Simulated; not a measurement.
# HfHS2: the cost of one run

Program: an electronic-structure code. Level of theory: DFT PBE+D3(BJ), scalar-relativistic, plane waves, PAW. These are calculated values, not measurements.

34 further runs of the same task are left out: 34 set aside as unsound or not needed. Runs told in other sessions of the task aren't counted.

**1. The starting structure**

It takes space group Cm (No. 8, monoclinic). Conventional cell: a = 6.085 Å, b = 3.513 Å, c = 20.140 Å, α = 90.00°, β = 90.00°, γ = 90.00°. Hf (site symmetry m) has 1 H at 2.28 Å and 6 S at 2.56 Å in its first shell of neighbours. S (site symmetry m) has 2 H at 1.89 Å and 3 Hf at 2.56 Å in its first shell of neighbours. S (site symmetry m) has 3 Hf at 2.56 Å in its first shell of neighbours. H (site symmetry m) is surrounded by 2 S at 1.89 Å and 1 Hf at 2.28 Å.

As a file:

```
CELL_PARAMETERS angstrom
3.51289 0.00000 0.00000
-1.75645 3.04226 0.00000
0.00000 0.00000 20.14000
ATOMIC_POSITIONS crystal
Hf 0.00000 0.00000 0.27656
S 0.33333 0.66667 0.35452
S 0.33333 0.66667 0.19861
H 0.88889 0.11111 0.38481
```

This is the geometry of the first run shown, built on a cell relaxed beforehand with the same method.

**2. What is varied**

Atoms count from 1 in the order of the input.

H is moved along a line over the surface and along the normal, above a rigid substrate.

First coordinate, position of H4 along the long diagonal of the hexagonal surface cell, from above S2: 9 values from 0.00 to 5.41 Å, periodic. Second coordinate, height of H4 above the plane of S2: 8 values from −0.30 to 3.11 Å.

Nothing else is relaxed. Points are written as (first, second).

**3. The run at (3.38 Å, 0.61 Å)**

The cell repeats along c, and a dipole correction in the vacuum removes the field between the copies.

input.yaml

```yaml
crystal:
  lattice:
    - [3.5128937073, 0.0, 0.0]
    - [-1.7564468537, 3.0422551913, 0.0]
    - [0.0, 0.0, 20.1400032732]
  atoms:
    - { symbol: Hf, position: [0.0, 0.0, 0.276564088] }
    - { symbol: S, position: [0.3333333333, 0.6666666667, 0.3545184763] }
    - { symbol: S, position: [0.3333333333, 0.6666666667, 0.1986096996] }
    - { symbol: H, position: [0.8888888889, 0.1111111111, 0.3848064555], spin: 1.0 }
basis:
  ecutwfc: 420
kpoints:
  mp_grid: { grid: [9, 9, 1] }
hamiltonian:
  xc: pbe
  pseudopotentials: { kind: paw, paw: { folder: soft_1 } }
  dispersion: d3bj
scf:
  occupations: { method: gaussian, width: 0.05 }
output:
  forces: true
  eigenvalues: true
  populations: true
magnetization:
  spin_polarized: true
efield:
  axis: 3
  dipole_correction: true
  ramp_width: 0.04
```

Command:

```
$ dft run input.yaml --threads 1 --pin off --max-ram 3072MiB --backend cpu --events-out ev --progress --plain --runs-dir out
```

Q: Estimate wall time and peak memory on 1 thread of Arm Neoverse V1, shared host.

About 58 s, with a peak of 0.5 GiB.
